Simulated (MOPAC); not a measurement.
# A workflow on C3H8Se2 (SMILES C[Se]C(C)[SeH])

We compute a geometry optimisation (singlet C3H8Se2, PM6-D3H4), then the harmonic vibrations (singlet C3H8Se2, PM6-D3H4), then the charge distribution (singlet C3H8Se2, PM6-D3H4), then the energy (doublet [C3H8Se2]+, PM6-D3H4), then a structure relaxation (doublet [C3H8Se2]+, PM6-D3H4) of C3H8Se2. 

Program for the calculation: MOPAC 23.2.5.

2 further runs of the same task are left out: 1 that didn't finish, 1 set aside as unsound or not needed.

## (1) Starting point

C3H8Se2: 13 atoms, total charge 0, spin state singlet. As SMILES, `C[Se]C(C)[SeH]`. All atoms were displaced at random from a relaxed shape. The run starts from this shape.

Bond lengths: C1–Se2 1.918 Å, Se2–C3 1.945 Å, C3–C4 1.568 Å, C3–Se5 1.939 Å, C1–H6 1.170 Å, C1–H7 1.068 Å, C1–H8 1.170 Å, C3–H9 1.075 Å, C4–H11 1.103 Å, C4–H12 1.004 Å, Se5–H13 1.576 Å. Some angles: C1–Se2–C3 93.4°, Se2–C3–C4 111.3°, Se2–C3–Se5 109.0°, C4–C3–Se5 100.4°, Se2–C1–H6 111.8°, Se2–C1–H7 112.9°, Se2–C1–H8 104.3°, Se2–C3–H9 112.0°, C4–C3–H9 114.4°, Se5–C3–H9 109.0°. A long bond or contact: C4–H10 1.321 Å.

## (2) A geometry optimisation at PM6-D3H4 (run 1)

File run.mop:

```
gradients charge=0 gnorm=0.1 cycles=300 pm6-d3h4 threads=1 aux(precision=6)

C[Se]C(C)[SeH]
C     -1.496867     0.509487     1.361403
Se     0.405399     0.289453     1.466194
C      0.614305     0.180442    -0.464376
C      0.567542    -1.306940    -0.959940
Se     2.438133     0.645820    -0.929614
H     -2.007307    -0.386599     0.809719
H     -1.959093     0.595234     2.320230
H     -1.639693     1.499058     0.753532
H     -0.058635     0.842494    -0.979626
H     -0.661081    -1.664548    -0.632311
H      1.143807    -1.981486    -0.304115
H      0.554541    -1.409397    -1.958282
H      2.102669     2.120280    -0.484675
```

Command:

```console
$ mopac run.mop
```

run.out:

```text
MOPAC v23.2.5
PM6-D3H4 CALCULATION RESULTS

 *  PM6-D3H4   - CORRECT DISPERSION AND HYDROGEN BOND TERMS USING THE D3H4 METHOD
 *
 *
 *
 *                 CHARGE ON SYSTEM = 0
 *
 *
 *
 *  THREADS=1  - MULTI-THREADING NOT USED
 *  CYCLES=    - DO A MAXIMUM OF 300 STEPS
 *  GNORM      - EXIT WHEN GRADIENT NORM DROPS BELOW 0.100
 *  AUX        - OUTPUT AUXILIARY INFORMATION
 *  GRADIENTS  - ALL GRADIENTS TO BE PRINTED
gradients charge=0 gnorm=0.1 cycles=300 pm6-d3h4 threads=1 aux(precision=6)

 C[Se]C(C)[SeH]
   ATOM   CHEMICAL          X               Y               Z
  NUMBER   SYMBOL      (ANGSTROMS)     (ANGSTROMS)     (ANGSTROMS)

     1       C         -1.49686700  *   0.50948700  *   1.36140300  *
     2      Se          0.40539900  *   0.28945300  *   1.46619400  *
     3       C          0.61430500  *   0.18044200  *  -0.46437600  *
     4       C          0.56754200  *  -1.30694000  *  -0.95994000  *
     5      Se          2.43813300  *   0.64582000  *  -0.92961400  *
     6       H         -2.00730700  *  -0.38659900  *   0.80971900  *
     7       H         -1.95909300  *   0.59523400  *   2.32023000  *
     8       H         -1.63969300  *   1.49905800  *   0.75353200  *
     9       H         -0.05863500  *   0.84249400  *  -0.97962600  *
    10       H         -0.66108100  *  -1.66454800  *  -0.63231100  *
    11       H          1.14380700  *  -1.98148600  *  -0.30411500  *
    12       H          0.55454100  *  -1.40939700  *  -1.95828200  *
    13       H          2.10266900  *   2.12028000  *  -0.48467500  *

          CARTESIAN COORDINATES

    NO.       ATOM           X           Y           Z

     1         C         -1.4969      0.5095      1.3614
     2        Se          0.4054      0.2895      1.4662
     3         C          0.6143      0.1804     -0.4644
     4         C          0.5675     -1.3069     -0.9599
     5        Se          2.4381      0.6458     -0.9296
     6         H         -2.0073     -0.3866      0.8097
     7         H         -1.9591      0.5952      2.3202
     8         H         -1.6397      1.4991      0.7535
     9         H         -0.0586      0.8425     -0.9796
    10         H         -0.6611     -1.6645     -0.6323
    11         H          1.1438     -1.9815     -0.3041
    12         H          0.5545     -1.4094     -1.9583
    13         H          2.1027      2.1203     -0.4847

           Empirical Formula: C3 H8 Se2  =    13 atoms

      MOLECULAR POINT GROUP   :   C1

      RHF CALCULATION, NO. OF DOUBLY OCCUPIED LEVELS = 16

          Geometry optimization using EF

          DIAGONAL MATRIX USED AS START HESSIAN

 CYCLE:     1 TIME:   0.012 TIME LEFT:  2.00D  GRAD.:   219.671 HEAT:  34.01139
 CYCLE:     2 TIME:   0.004 TIME LEFT:  2.00D  GRAD.:   107.620 HEAT:  15.43330
 CYCLE:     3 TIME:   0.008 TIME LEFT:  2.00D  GRAD.:    45.594 HEAT:  10.90238
 CYCLE:     4 TIME:   0.008 TIME LEFT:  2.00D  GRAD.:    32.670 HEAT:  9.868354
 CYCLE:     5 TIME:   0.004 TIME LEFT:  2.00D  GRAD.:    27.041 HEAT:  9.386119
 CYCLE:     6 TIME:   0.004 TIME LEFT:  2.00D  GRAD.:    27.092 HEAT:  9.170817
 CYCLE:     7 TIME:   0.004 TIME LEFT:  2.00D  GRAD.:    22.463 HEAT:  8.780168
 CYCLE:     8 TIME:   0.004 TIME LEFT:  2.00D  GRAD.:    15.546 HEAT:  8.463189
 CYCLE:     9 TIME:   0.004 TIME LEFT:  2.00D  GRAD.:    11.250 HEAT:  8.170059
 CYCLE:    10 TIME:   0.000 TIME LEFT:  2.00D  GRAD.:    11.039 HEAT:  8.048998
 CYCLE:    11 TIME:   0.004 TIME LEFT:  2.00D  GRAD.:     9.814 HEAT:  7.981515
 CYCLE:    12 TIME:   0.004 TIME LEFT:  2.00D  GRAD.:     6.066 HEAT:  7.915105
 CYCLE:    13 TIME:   0.004 TIME LEFT:  2.00D  GRAD.:     7.092 HEAT:  7.819705
 CYCLE:    14 TIME:   0.004 TIME LEFT:  2.00D  GRAD.:     9.399 HEAT:  7.710878
 CYCLE:    15 TIME:   0.004 TIME LEFT:  2.00D  GRAD.:     8.976 HEAT:  7.611416
 CYCLE:    16 TIME:   0.004 TIME LEFT:  2.00D  GRAD.:     7.030 HEAT:  7.535588
 CYCLE:    17 TIME:   0.004 TIME LEFT:  2.00D  GRAD.:     5.164 HEAT:  7.478273
 CYCLE:    18 TIME:   0.000 TIME LEFT:  2.00D  GRAD.:     3.605 HEAT:  7.452259
 CYCLE:    19 TIME:   0.004 TIME LEFT:  2.00D  GRAD.:     1.331 HEAT:  7.444936
 CYCLE:    20 TIME:   0.004 TIME LEFT:  2.00D  GRAD.:     1.107 HEAT:  7.442682
 CYCLE:    21 TIME:   0.004 TIME LEFT:  2.00D  GRAD.:     1.245 HEAT:  7.439211
 CYCLE:    22 TIME:   0.004 TIME LEFT:  2.00D  GRAD.:     1.075 HEAT:  7.437237
 CYCLE:    23 TIME:   0.004 TIME LEFT:  2.00D  GRAD.:     0.843 HEAT:  7.435543
 CYCLE:    24 TIME:   0.000 TIME LEFT:  2.00D  GRAD.:     0.749 HEAT:  7.434867
 CYCLE:    25 TIME:   0.004 TIME LEFT:  2.00D  GRAD.:     0.912 HEAT:  7.433110
 CYCLE:    26 TIME:   0.004 TIME LEFT:  2.00D  GRAD.:     0.821 HEAT:  7.432146
 CYCLE:    27 TIME:   0.004 TIME LEFT:  2.00D  GRAD.:     1.445 HEAT:  7.427001
 CYCLE:    28 TIME:   0.004 TIME LEFT:  2.00D  GRAD.:     1.184 HEAT:  7.424035
 CYCLE:    29 TIME:   0.004 TIME LEFT:  2.00D  GRAD.:     1.224 HEAT:  7.417803
 CYCLE:    30 TIME:   0.004 TIME LEFT:  2.00D  GRAD.:     1.215 HEAT:  7.414171
 CYCLE:    31 TIME:   0.004 TIME LEFT:  2.00D  GRAD.:     2.931 HEAT:  7.405850
 CYCLE:    32 TIME:   0.004 TIME LEFT:  2.00D  GRAD.:     1.369 HEAT:  7.394796
 CYCLE:    33 TIME:   0.000 TIME LEFT:  2.00D  GRAD.:     1.007 HEAT:  7.390139
 CYCLE:    34 TIME:   0.004 TIME LEFT:  2.00D  GRAD.:     2.160 HEAT:  7.386199
 CYCLE:    35 TIME:   0.004 TIME LEFT:  2.00D  GRAD.:     1.009 HEAT:  7.378765
 CYCLE:    36 TIME:   0.004 TIME LEFT:  2.00D  GRAD.:     0.702 HEAT:  7.377002
 CYCLE:    37 TIME:   0.004 TIME LEFT:  2.00D  GRAD.:     1.708 HEAT:  7.375601
 CYCLE:    38 TIME:   0.004 TIME LEFT:  2.00D  GRAD.:     0.724 HEAT:  7.372159
 CYCLE:    39 TIME:   0.004 TIME LEFT:  2.00D  GRAD.:     0.550 HEAT:  7.371042
 CYCLE:    40 TIME:   0.004 TIME LEFT:  2.00D  GRAD.:     0.697 HEAT:  7.368025
 CYCLE:    41 TIME:   0.000 TIME LEFT:  2.00D  GRAD.:     0.635 HEAT:  7.366301
 CYCLE:    42 TIME:   0.004 TIME LEFT:  2.00D  GRAD.:     1.171 HEAT:  7.363831
 CYCLE:    43 TIME:   0.004 TIME LEFT:  2.00D  GRAD.:     0.701 HEAT:  7.362154
 CYCLE:    44 TIME:   0.004 TIME LEFT:  2.00D  GRAD.:     0.612 HEAT:  7.361510
 CYCLE:    45 TIME:   0.004 TIME LEFT:  2.00D  GRAD.:     1.062 HEAT:  7.358767
 CYCLE:    46 TIME:   0.004 TIME LEFT:  2.00D  GRAD.:     1.075 HEAT:  7.356570
 CYCLE:    47 TIME:   0.008 TIME LEFT:  2.00D  GRAD.:     1.763 HEAT:  7.349862
 CYCLE:    48 TIME:   0.000 TIME LEFT:  2.00D  GRAD.:     0.562 HEAT:  7.348207
 CYCLE:    49 TIME:   0.008 TIME LEFT:  2.00D  GRAD.:     0.475 HEAT:  7.347351
 CYCLE:    50 TIME:   0.004 TIME LEFT:  2.00D  GRAD.:     1.095 HEAT:  7.348562
 CYCLE:    51 TIME:   0.004 TIME LEFT:  2.00D  GRAD.:     0.492 HEAT:  7.346172
 CYCLE:    52 TIME:   0.004 TIME LEFT:  2.00D  GRAD.:     0.361 HEAT:  7.345801
 CYCLE:    53 TIME:   0.004 TIME LEFT:  2.00D  GRAD.:     0.377 HEAT:  7.344613
 CYCLE:    54 TIME:   0.004 TIME LEFT:  2.00D  GRAD.:     0.641 HEAT:  7.343125
 CYCLE:    55 TIME:   0.004 TIME LEFT:  2.00D  GRAD.:     0.851 HEAT:  7.341774
 CYCLE:    56 TIME:   0.004 TIME LEFT:  2.00D  GRAD.:     0.708 HEAT:  7.340612
 CYCLE:    57 TIME:   0.000 TIME LEFT:  2.00D  GRAD.:     0.718 HEAT:  7.339898
 CYCLE:    58 TIME:   0.004 TIME LEFT:  2.00D  GRAD.:     0.755 HEAT:  7.338990
 CYCLE:    59 TIME:   0.004 TIME LEFT:  2.00D  GRAD.:     0.889 HEAT:  7.337819
 CYCLE:    60 TIME:   0.004 TIME LEFT:  2.00D  GRAD.:     1.323 HEAT:  7.337166
 CYCLE:    61 TIME:   0.004 TIME LEFT:  2.00D  GRAD.:     1.036 HEAT:  7.335366
 CYCLE:    62 TIME:   0.004 TIME LEFT:  2.00D  GRAD.:     0.808 HEAT:  7.333797
 CYCLE:    63 TIME:   0.004 TIME LEFT:  2.00D  GRAD.:     0.721 HEAT:  7.331896
 CYCLE:    64 TIME:   0.004 TIME LEFT:  2.00D  GRAD.:     2.697 HEAT:  7.331074
 CYCLE:    65 TIME:   0.004 TIME LEFT:  2.00D  GRAD.:     0.931 HEAT:  7.327321
 CYCLE:    66 TIME:   0.004 TIME LEFT:  2.00D  GRAD.:     0.972 HEAT:  7.326151
 CYCLE:    67 TIME:   0.004 TIME LEFT:  2.00D  GRAD.:     4.139 HEAT:  7.332762
 CYCLE:    68 TIME:   0.004 TIME LEFT:  2.00D  GRAD.:     0.847 HEAT:  7.322466
 CYCLE:    69 TIME:   0.000 TIME LEFT:  2.00D  GRAD.:     0.518 HEAT:  7.322265
 CYCLE:    70 TIME:   0.004 TIME LEFT:  2.00D  GRAD.:     0.390 HEAT:  7.320780
 CYCLE:    71 TIME:   0.004 TIME LEFT:  2.00D  GRAD.:     3.981 HEAT:  7.328521
 CYCLE:    72 TIME:   0.004 TIME LEFT:  2.00D  GRAD.:     0.483 HEAT:  7.318605
 CYCLE:    73 TIME:   0.004 TIME LEFT:  2.00D  GRAD.:     0.609 HEAT:  7.317680
 CYCLE:    74 TIME:   0.004 TIME LEFT:  2.00D  GRAD.:     2.103 HEAT:  7.317567
 CYCLE:    75 TIME:   0.004 TIME LEFT:  2.00D  GRAD.:     0.817 HEAT:  7.315668
 CYCLE:    76 TIME:   0.004 TIME LEFT:  2.00D  GRAD.:     0.503 HEAT:  7.314619
 CYCLE:    77 TIME:   0.008 TIME LEFT:  2.00D  GRAD.:     2.373 HEAT:  7.317124
 CYCLE:    78 TIME:   0.004 TIME LEFT:  2.00D  GRAD.:     0.468 HEAT:  7.313099
 CYCLE:    79 TIME:   0.004 TIME LEFT:  2.00D  GRAD.:     0.211 HEAT:  7.312755
 CYCLE:    80 TIME:   0.000 TIME LEFT:  2.00D  GRAD.:     2.061 HEAT:  7.316348
 CYCLE:    81 TIME:   0.004 TIME LEFT:  2.00D  GRAD.:     0.141 HEAT:  7.312644
 CYCLE:    82 TIME:   0.004 TIME LEFT:  2.00D  GRAD.:     0.156 HEAT:  7.312660
 CYCLE:    83 TIME:   0.004 TIME LEFT:  2.00D  GRAD.:     0.953 HEAT:  7.314026
 CYCLE:    84 TIME:   0.004 TIME LEFT:  2.00D  GRAD.:     0.159 HEAT:  7.312752
 CYCLE:    85 TIME:   0.004 TIME LEFT:  2.00D  GRAD.:     0.156 HEAT:  7.312786
 CYCLE:    86 TIME:   0.004 TIME LEFT:  2.00D  GRAD.:     0.186 HEAT:  7.312857
 CYCLE:    87 TIME:   0.004 TIME LEFT:  2.00D  GRAD.:     0.331 HEAT:  7.313052
 CYCLE:    88 TIME:   0.004 TIME LEFT:  2.00D  GRAD.:     0.231 HEAT:  7.313133
 CYCLE:    89 TIME:   0.004 TIME LEFT:  2.00D  GRAD.:     0.385 HEAT:  7.313092
 CYCLE:    90 TIME:   0.000 TIME LEFT:  2.00D  GRAD.:     0.104 HEAT:  7.313001
 CYCLE:    91 TIME:   0.004 TIME LEFT:  2.00D  GRAD.:     0.093 HEAT:  7.312958

     GRADIENT =  0.09350 IS LESS THAN CUTOFF =  0.10000

 -------------------------------------------------------------------------------
 gradients charge=0 gnorm=0.1 cycles=300 pm6-d3h4 threads=1 aux(precision=6)

 C[Se]C(C)[SeH]

     GEOMETRY OPTIMISED USING EIGENVECTOR FOLLOWING (EF).
     SCF FIELD WAS ACHIEVED

                              PM6-D3H4 CALCULATION

          FINAL HEAT OF FORMATION =          7.31296 KCAL/MOL =      30.59741 KJ/MOL

          COSMO AREA              =        149.85 SQUARE ANGSTROMS
          COSMO VOLUME            =        147.77 CUBIC ANGSTROMS

          GRADIENT NORM           =          0.09350          =       0.02593 PER ATOM
          IONIZATION POTENTIAL    =          8.346117 EV
          HOMO LUMO ENERGIES (EV) =         -8.346  0.024
          NO. OF FILLED LEVELS    =         16
          MOLECULAR WEIGHT        =        202.0162         POINT GROUP:  C1

          MOLECULAR DIMENSIONS (Angstroms)

            Atom       Atom       Distance
            H    13    H     7     5.59375
            H     8    H    11     3.78792
            H    12   Se     2     3.11086

          SCF CALCULATIONS        =         97

          WALL-CLOCK TIME         =      0.359 SECONDS
          COMPUTATION TIME        =      0.350 SECONDS

       FINAL  POINT  AND  DERIVATIVES

   PARAMETER     ATOM    TYPE            VALUE        GRADIENT
      1          1  C    CARTESIAN X    -1.579147      0.004439  KCAL/ANGSTROM
      2          1  C    CARTESIAN Y     0.322151      0.008318  KCAL/ANGSTROM
      3          1  C    CARTESIAN Z     1.463948      0.004330  KCAL/ANGSTROM
      4          2 Se    CARTESIAN X     0.372037     -0.021482  KCAL/ANGSTROM
      5          2 Se    CARTESIAN Y     0.440599     -0.012012  KCAL/ANGSTROM
      6          2 Se    CARTESIAN Z     1.426198      0.000905  KCAL/ANGSTROM
      7          3  C    CARTESIAN X     0.670172     -0.002582  KCAL/ANGSTROM
      8          3  C    CARTESIAN Y     0.185769      0.000555  KCAL/ANGSTROM
      9          3  C    CARTESIAN Z    -0.511424      0.000727  KCAL/ANGSTROM
     10          4  C    CARTESIAN X     0.373135     -0.003724  KCAL/ANGSTROM
     11          4  C    CARTESIAN Y    -1.226479     -0.003565  KCAL/ANGSTROM
     12          4  C    CARTESIAN Z    -0.970633     -0.004764  KCAL/ANGSTROM
     13          5 Se    CARTESIAN X     2.566070     -0.026646  KCAL/ANGSTROM
     14          5 Se    CARTESIAN Y     0.595807      0.031235  KCAL/ANGSTROM
     15          5 Se    CARTESIAN Z    -0.879807     -0.002240  KCAL/ANGSTROM
     16          6  H    CARTESIAN X    -1.914854      0.008385  KCAL/ANGSTROM
     17          6  H    CARTESIAN Y    -0.720780      0.019337  KCAL/ANGSTROM
     18          6  H    CARTESIAN Z     1.286014      0.006571  KCAL/ANGSTROM
     19          7  H    CARTESIAN X    -1.892313     -0.000647  KCAL/ANGSTROM
     20          7  H    CARTESIAN Y     0.638038     -0.004273  KCAL/ANGSTROM
     21          7  H    CARTESIAN Z     2.484339     -0.007569  KCAL/ANGSTROM
     22          8  H    CARTESIAN X    -2.039705      0.025227  KCAL/ANGSTROM
     23          8  H    CARTESIAN Y     0.998157     -0.015365  KCAL/ANGSTROM
     24          8  H    CARTESIAN Z     0.715009      0.015059  KCAL/ANGSTROM
     25          9  H    CARTESIAN X     0.018878      0.001790  KCAL/ANGSTROM
     26          9  H    CARTESIAN Y     0.900254     -0.003482  KCAL/ANGSTROM
     27          9  H    CARTESIAN Z    -1.066483      0.003320  KCAL/ANGSTROM
     28         10  H    CARTESIAN X    -0.711933     -0.000572  KCAL/ANGSTROM
     29         10  H    CARTESIAN Y    -1.459915      0.010189  KCAL/ANGSTROM
     30         10  H    CARTESIAN Z    -0.834757     -0.015591  KCAL/ANGSTROM
     31         11  H    CARTESIAN X     0.958635     -0.034257  KCAL/ANGSTROM
     32         11  H    CARTESIAN Y    -1.991160      0.003886  KCAL/ANGSTROM
     33         11  H    CARTESIAN Z    -0.403329     -0.002096  KCAL/ANGSTROM
     34         12  H    CARTESIAN X     0.602693      0.045657  KCAL/ANGSTROM
     35         12  H    CARTESIAN Y    -1.347744     -0.005439  KCAL/ANGSTROM
     36         12  H    CARTESIAN Z    -2.059208      0.005796  KCAL/ANGSTROM
     37         13  H    CARTESIAN X     2.379005      0.004413  KCAL/ANGSTROM
     38         13  H    CARTESIAN Y     2.053606     -0.029385  KCAL/ANGSTROM
     39         13  H    CARTESIAN Z    -0.838622     -0.004447  KCAL/ANGSTROM

   ATOM   CHEMICAL          X               Y               Z
  NUMBER   SYMBOL      (ANGSTROMS)     (ANGSTROMS)     (ANGSTROMS)

     1       C         -1.57914686  *   0.32215077  *   1.46394849  *
     2      Se          0.37203732  *   0.44059853  *   1.42619831  *
     3       C          0.67017183  *   0.18576901  *  -0.51142408  *
     4       C          0.37313463  *  -1.22647920  *  -0.97063284  *
     5      Se          2.56606998  *   0.59580738  *  -0.87980711  *
     6       H         -1.91485380  *  -0.72077993  *   1.28601388  *
     7       H         -1.89231255  *   0.63803768  *   2.48433874  *
     8       H         -2.03970548  *   0.99815734  *   0.71500901  *
     9       H          0.01887826  *   0.90025411  *  -1.06648252  *
    10       H         -0.71193342  *  -1.45991469  *  -0.83475722  *
    11       H          0.95863523  *  -1.99115983  *  -0.40332914  *
    12       H          0.60269317  *  -1.34774390  *  -2.05920751  *
    13       H          2.37900549  *   2.05360596  *  -0.83862166  *

                             CARTESIAN COORDINATES

   1    C       -1.579146863     0.322150767     1.463948489
   2   Se        0.372037322     0.440598531     1.426198310
   3    C        0.670171828     0.185769013    -0.511424076
   4    C        0.373134634    -1.226479197    -0.970632840
   5   Se        2.566069976     0.595807376    -0.879807108
   6    H       -1.914853796    -0.720779929     1.286013877
   7    H       -1.892312553     0.638037677     2.484338737
   8    H       -2.039705476     0.998157343     0.715009009
   9    H        0.018878263     0.900254113    -1.066482523
  10    H       -0.711933421    -1.459914686    -0.834757216
  11    H        0.958635230    -1.991159832    -0.403329140
  12    H        0.602693171    -1.347743904    -2.059207511
  13    H        2.379005485     2.053605959    -0.838621661

           Empirical Formula: C3 H8 Se2  =    13 atoms

      MOLECULAR POINT GROUP   :   C1

                  EIGENVALUES
 -27.04351 -24.78106 -23.18924 -21.90903 -20.03393 -15.72270 -15.19450 -14.46490
 -14.00038 -13.87014 -12.78568 -12.66919 -11.35790 -11.03825  -8.57935  -8.34612
   0.02444   0.27940   1.00230   1.98067   3.90619   5.15535   5.40345   5.42639
   5.49837   5.66213   6.24881   6.41972

              NET ATOMIC CHARGES AND DIPOLE CONTRIBUTIONS

  ATOM NO.   TYPE          CHARGE      No. of ELECS.   s-Pop       p-Pop
    1          C          -0.554161        4.5542     1.09945     3.45471
    2         Se           0.016233        5.9838     1.98555     3.99822
    3          C          -0.211420        4.2114     1.11027     3.10115
    4          C          -0.450135        4.4501     1.09072     3.35941
    5         Se          -0.057097        6.0571     1.98607     4.07102
    6          H           0.172847        0.8272     0.82715
    7          H           0.179665        0.8203     0.82034
    8          H           0.169901        0.8301     0.83010
    9          H           0.158718        0.8413     0.84128
   10          H           0.154257        0.8457     0.84574
   11          H           0.170150        0.8298     0.82985
   12          H           0.159230        0.8408     0.84077
   13          H           0.091811        0.9082     0.90819
 DIPOLE           X         Y         Z       TOTAL
 POINT-CHG.    -1.066     0.096    -0.837     1.358
 HYBRID        -0.669     0.329    -0.213     0.775
 SUM           -1.734     0.425    -1.050     2.072

          ATOMIC ORBITAL ELECTRON POPULATIONS

     Atom    s        px        py        pz
    1  C   1.09945   1.07029   1.19164   1.19278
    2 Se   1.98555   0.99089   1.96229   1.04505
    3  C   1.11027   1.02739   1.05376   1.02000
    4  C   1.09072   1.16740   1.03245   1.15956
    5 Se   1.98607   1.03219   1.10589   1.93294
    6  H   0.82715
    7  H   0.82034
    8  H   0.83010
    9  H   0.84128
   10  H   0.84574
   11  H   0.82985
   12  H   0.84077
   13  H   0.90819

 *                    *
 * JOB ENDED NORMALLY *
 *                    *

 TOTAL JOB TIME:             0.36 SECONDS

 == MOPAC DONE ==
```

Run time: 0.38 s. Hardware: 1 thread of Arm Neoverse N1, shared host.

Step by step:

| step | energy from the first frame kept (eV) | largest force (eV/Å) |
| --- | --- | --- |
| 0 | 0.0000 | 6.5849 |
| 4 | -1.0679 | 0.5684 |
| 8 | -1.1206 | 0.2831 |
| 12 | -1.1358 | 0.1533 |
| 16 | -1.1506 | 0.1193 |
| 20 | -1.1523 | 0.0278 |
| 24 | -1.1525 | 0.0164 |
| 28 | -1.1532 | 0.0279 |
| 32 | -1.1544 | 0.0239 |
| 36 | -1.1550 | 0.0463 |
| 40 | -1.1554 | 0.0156 |
| 44 | -1.1558 | 0.0296 |
| 48 | -1.1563 | 0.0134 |
| 52 | -1.1564 | 0.0100 |
| 56 | -1.1566 | 0.0170 |
| 60 | -1.1568 | 0.0308 |
| 64 | -1.1571 | 0.0235 |
| 68 | -1.1574 | 0.0151 |
| 72 | -1.1575 | 0.0132 |
| 76 | -1.1576 | 0.0594 |
| 80 | -1.1578 | 0.0032 |
| 84 | -1.1578 | 0.0032 |
| 88 | -1.1577 | 0.0115 |
| 90 | -1.1578 | 0.0020 |

After the run. Bond lengths: C1–Se2 1.955 Å, Se2–C3 1.977 Å, C3–C4 1.514 Å, C3–Se5 1.974 Å, C1–H6 1.110 Å, C1–H7 1.113 Å, C1–H8 1.109 Å, C3–H9 1.115 Å, C4–H10 1.118 Å, C4–H11 1.118 Å, C4–H12 1.119 Å, Se5–H13 1.470 Å. Some angles: C1–Se2–C3 99.3°, Se2–C3–C4 112.8°, Se2–C3–Se5 107.5°, C4–C3–Se5 109.0°, Se2–C1–H6 110.8°, Se2–C1–H7 106.3°, Se2–C1–H8 111.4°, Se2–C3–H9 108.5°, C4–C3–H9 109.4°, Se5–C3–H9 109.6°.

(Continued in part 2 of 3.)
